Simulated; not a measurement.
# YbH3 (BiF3 type): response to moved atoms and strain

How does YbH3 (BiF3 type) push back when it is distorted? Each run changes the relaxed cell in one way. This structure was made by substitution into a known type, so it needn't be the compound's stable form.

Method: DFT PBEsol, scalar-relativistic, plane waves, PAW.

## Step 1: The starting structure

Symmetry: Fm-3m, No. 225, cubic system. The conventional cell has a = 5.002 Å, b = 5.002 Å, c = 5.002 Å, α = 90.00°, β = 90.00°, γ = 90.00°. Yb (site symmetry m-3m) has 8 H at 2.17 Å as nearest neighbours. H (site symmetry m-3m) is surrounded by 8 H at 2.17 Å. H (site symmetry -43m) is surrounded by 4 Yb at 2.17 Å.

As a file:

```cif
data_structure
_symmetry_space_group_name_H-M 'P 1'
_symmetry_Int_Tables_number 1
_cell_length_a 3.5370
_cell_length_b 3.5370
_cell_length_c 3.5370
_cell_angle_alpha 60.000
_cell_angle_beta 60.000
_cell_angle_gamma 60.000
_cell_volume 31.29
loop_
_atom_site_label
_atom_site_type_symbol
_atom_site_fract_x
_atom_site_fract_y
_atom_site_fract_z
_atom_site_occupancy
Yb1 Yb 0.00000 0.00000 0.00000 1
H1 H 0.50000 0.50000 0.50000 1
H2 H 0.25000 0.25000 0.25000 1
H3 H 0.75000 0.75000 0.75000 1
```

This cell comes from an earlier session at PBEsol: 7.822 Å³/atom at 0.00 GPa, on a 10×10×10 mesh.

The changes: atom 2 (H) moved 0.05 Å along z; strain e6 = -0.02, atoms carried along.

## Step 2: Atom 2 (H) moved 0.05 Å along z

Contents of input.yaml:

```yaml
crystal:
  lattice:
    - [0.0, 2.5010058521, 2.5010058521]
    - [2.5010058521, 0.0, 2.5010058521]
    - [2.5010058521, 2.5010058521, 0.0]
  atoms:
    - { symbol: Yb, position: [0.0, 0.0, 0.0] }
    - { symbol: H, position: [0.5099959782, 0.5099959782, 0.4900040218] }
    - { symbol: H, position: [0.25, 0.25, 0.25] }
    - { symbol: H, position: [0.75, 0.75, 0.75] }
basis:
  ecutwfc: 420
  ecutrho_ratio: 4
kpoints:
  mp_grid: { grid: [10, 10, 10] }
hamiltonian:
  xc: pbesol
scf:
  occupations: { method: gaussian, width: 0.05 }
output:
  forces: true
  stress: true
  eigenvalues: true
```

Log (excerpt; [...] marks lines left out):

```text
Warning: RAYON_NUM_THREADS=4 ignored (pool sized by the plan → 4); use --threads N
[...]
Pseudopotentials: kind: paw
Pseudopotential: Yb, paw, valence charge 24, recommended cutoff 420 eV (normal), Yb.paw
Pseudopotential: H, paw, valence charge 1, recommended cutoff 420 eV (normal), H.paw
Functional definition: PBEsol
[...]
Crystal: 4 atoms, lattice volume = 31.288 Å³
Basis set: ecut = 420 eV, 609 PW (Γ), exchange–correlation on 48×48×48 points (8 copies of the dense FFT grid, shifted against one another)
Bands: 18, of which v1, the nominal top of the filled ones, is band 14 counted from 1 (13 counted from 0)
Symmetry: 8 space group operations
Space group: I4mm (ITA 107), of the structure as read, at distance tolerance 3.2e-5 Å
k-points: 102 of 1000 (time reversal used)
[...]
SCF iter   1: F=—  HF=-13725.438932 eV  |F-HF|=—  |Δ(HF+E_count)|=         —  Δρ=2.70e-2  dr2=2.20e-1  ethr=1.77e-3  ⟨swp⟩=5.4  Hψ=9006  notcnv=0
[...]
SCF iter   9: F=-13725.395340 eV  HF=-13725.395340 eV  |F-HF|=5.04e-10  |Δ(HF+E_count)|=   5.03e-8  Δρ=2.81e-6  dr2=1.51e-9  ethr=5.53e-11  ⟨swp⟩=6.0  Hψ=8941  notcnv=0
[...]
SCF converged after 9 iterations
Free energy (F): -13725.395340 eV
[...]
E sigma→0 (E₀):  -13725.394154 eV
Entropy (-TS):   -0.002372 eV (-0.593 meV/atom)
Fermi energy:    12.622941 eV
[...]
--- Forces (eV/Å), atoms counted from 1 ---
  atom   1  Yb     0.00000000     0.00000000     0.01718176
  atom   2  H      0.00000000     0.00000000    -0.06990618
  atom   3  H     -0.00000000    -0.00000000     0.02636387
  atom   4  H     -0.00000000     0.00000000     0.02636387
[...]
--- Stress (GPa, compression-positive) ---
       -0.003609       0.000000      -0.000000
        0.000000      -0.003609       0.000000
       -0.000000       0.000000       0.070972
  P = ⅓ Tr σ = 0.0213 GPa (0.213 kbar)
--- Band table (eV; the first three rows and the last of 102) ---
  k-point 0: bands = ["-38.3456", "-10.3231", "-10.3226", "-10.3226", "3.3675", "11.0265", "12.1238", "12.1250", "12.1250", "12.2923", "12.2923", "12.2924", "14.1919", "15.5783", "15.5783", "15.5800", "15.6808", "18.6241"]
[...]
```

Run time: 2.5 s. Hardware: 4 threads of an Arm CPU, shared host; peak memory 0.37 GiB.

Read off: volume 7.822 Å³/atom, pressure 0.02 GPa, a metal on this mesh.

Forces on the atoms, as numbers:

| atom | x (eV/Å) | y (eV/Å) | z (eV/Å) |
| --- | --- | --- | --- |
| Yb1 | 0.000 | 0.000 | 0.017 |
| H2 | 0.000 | 0.000 | -0.070 |
| H3 | 0.000 | 0.000 | 0.026 |
| H4 | 0.000 | 0.000 | 0.026 |

## Step 3: Strain e6 = -0.02, atoms carried along

Contents of input.yaml:

```yaml
crystal:
  lattice:
    - [-0.0250100585, 2.5010058521, 2.5010058521]
    - [2.5010058521, -0.0250100585, 2.5010058521]
    - [2.4759957936, 2.4759957936, 0.0]
  atoms:
    - { symbol: Yb, position: [0.0, 0.0, 0.0] }
    - { symbol: H, position: [0.5, 0.5, 0.5] }
    - { symbol: H, position: [0.25, 0.25, 0.25] }
    - { symbol: H, position: [0.75, 0.75, 0.75] }
basis:
  ecutwfc: 420
  ecutrho_ratio: 4
kpoints:
  mp_grid: { grid: [10, 10, 10] }
hamiltonian:
  xc: pbesol
scf:
  occupations: { method: gaussian, width: 0.05 }
output:
  forces: true
  stress: true
  eigenvalues: true
```

Log (excerpt; [...] marks lines left out):

```text
Warning: RAYON_NUM_THREADS=4 ignored (pool sized by the plan → 4); use --threads N
[...]
[... 4 set-up lines as earlier in the session ...]
[...]
Crystal: 4 atoms, lattice volume = 31.285 Å³
Basis set: ecut = 420 eV, 609 PW (Γ), exchange–correlation on 48×48×48 points (8 copies of the dense FFT grid, shifted against one another)
Bands: 18, of which v1, the nominal top of the filled ones, is band 14 counted from 1 (13 counted from 0)
[... 1 set-up line as earlier in the session ...]
Space group: Immm (ITA 71), of the structure as read, at distance tolerance 3.2e-5 Å
k-points: 171 of 1000
[...]
SCF iter   1: F=—  HF=-13725.436472 eV  |F-HF|=—  |Δ(HF+E_count)|=         —  Δρ=2.72e-2  dr2=2.23e-1  ethr=1.77e-3  ⟨swp⟩=5.5  Hψ=15292  notcnv=0
[...]
SCF converged after 9 iterations
Free energy (F): -13725.392750 eV
[...]
E sigma→0 (E₀):  -13725.391545 eV
Entropy (-TS):   -0.002410 eV (-0.603 meV/atom)
Fermi energy:    12.624526 eV
[...]
--- Forces (eV/Å), atoms counted from 1 ---
  atom   1  Yb     0.00000000     0.00000000    -0.00000000
  atom   2  H      0.00000000     0.00000000     0.00000000
  atom   3  H      0.00000000     0.00000000     0.05783085
  atom   4  H     -0.00000000    -0.00000000    -0.05783085
[...]
--- Stress (GPa, compression-positive) ---
        0.050779       2.214812       0.000000
        2.214812       0.050779      -0.000000
        0.000000      -0.000000       0.047857
  P = ⅓ Tr σ = 0.0498 GPa (0.498 kbar)
--- Band table (eV; the first three rows and the last of 171) ---
  k-point 0: bands = ["-38.3438", "-10.3283", "-10.3213", "-10.3128", "3.3694", "11.0283", "12.1230", "12.1270", "12.1306", "12.2922", "12.2943", "12.2966", "14.1941", "15.4581", "15.4620", "15.7077", "15.7994", "18.6314"]
[...]
```

It took 2.3 s on 4 threads of an Arm CPU, shared host; peak memory 0.38 GiB.

Result: volume 7.821 Å³/atom, pressure 0.05 GPa, no gap.

Forces on the atoms, as numbers:

| atom | x (eV/Å) | y (eV/Å) | z (eV/Å) |
| --- | --- | --- | --- |
| H3 | 0.000 | 0.000 | 0.058 |
| H4 | 0.000 | 0.000 | -0.058 |

## Step 4: The distortions side by side

| change | change of free energy (meV/atom) | largest force (eV/Å) | largest change of stress (GPa) |
| --- | --- | --- | --- |
| atom 2 (H) moved 0.05 Å along z | 0.44 | 0.070 | 0.07 |
| strain e6 = -0.02, atoms carried along | 1.08 | 0.058 | 2.21 |

Moving atom 2 by 0.05 Å meets a restoring force of 0.070 eV/Å along the move, a force constant of about 1.4 eV/Å². The strain e6 = -0.02 changes that stress component by +2.21 GPa (compression positive), a ratio of 111 GPa; that is a secant over a finite strain with the atoms carried along, not the elastic constant. Not one of these changes lowers the energy. Spin polarisation wasn't allowed in this run. Spin–orbit coupling, which splits the 4f levels, is left out.
